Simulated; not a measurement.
# BIr: the cost of one run

Computed with an electronic-structure code (DFT PBE, scalar-relativistic, plane waves, PAW, unless a step's input says otherwise).

### Step 1. The system as given

It takes space group Fm-3m (No. 225, cubic). Conventional cell: a = 4.141 Å, b = 4.141 Å, c = 4.141 Å, α = 90.00°, β = 90.00°, γ = 90.00°. Around B (site symmetry m-3m) lie 6 Ir at 2.07 Å. Ir (site symmetry m-3m) is surrounded by 6 B at 2.07 Å.

Structure file:

```cif
data_structure
_symmetry_space_group_name_H-M 'Fm-3m'
_symmetry_Int_Tables_number 225
_cell_length_a 4.1413
_cell_length_b 4.1413
_cell_length_c 4.1413
_cell_angle_alpha 90.000
_cell_angle_beta 90.000
_cell_angle_gamma 90.000
_cell_volume 71.03
loop_
_atom_site_label
_atom_site_type_symbol
_atom_site_symmetry_multiplicity
_atom_site_Wyckoff_symbol
_atom_site_fract_x
_atom_site_fract_y
_atom_site_fract_z
_atom_site_occupancy
B1 B 4 b 0.50000 0.00000 0.00000 1
Ir1 Ir 4 a 0.00000 0.00000 0.00000 1
```

The cell is invented: species swapped into a database cell of WN (Fm-3m, No. 225), with Ir on the W sites and B on the N sites. The dimensions are guesses.

### Step 2. The guess as it stands, on a coarse mesh

Contents of input.yaml:

```yaml
crystal:
  lattice:
    - [0.0, 2.07067153, 2.07067153]
    - [2.07067153, 0.0, 2.07067153]
    - [2.07067153, 2.07067153, 0.0]
  atoms:
    - { symbol: B, position: [0.5, 0.5, 0.5] }
    - { symbol: Ir, position: [0.0, 0.0, 0.0] }
basis:
  ecutwfc: 420
kpoints:
  mp_grid: { grid: [8, 8, 8] }
hamiltonian:
  xc: pbe
scf:
  occupations: { method: gaussian, width: 0.1 }
  lower_state_search: "off"
output:
  forces: true
  stress: true
  eigenvalues: true
```

Launch:

```
> dft run input.yaml --threads 1 --pin off --max-ram 2560MiB --backend cpu --events-out ev --progress --plain --runs-dir out
```

What time and memory should one allow on 1 thread of Intel Xeon Platinum 8259CL at 2.50GHz (Skylake/Cascade Lake), shared host?

About 1.3 s, with a peak of 0.33 GiB.
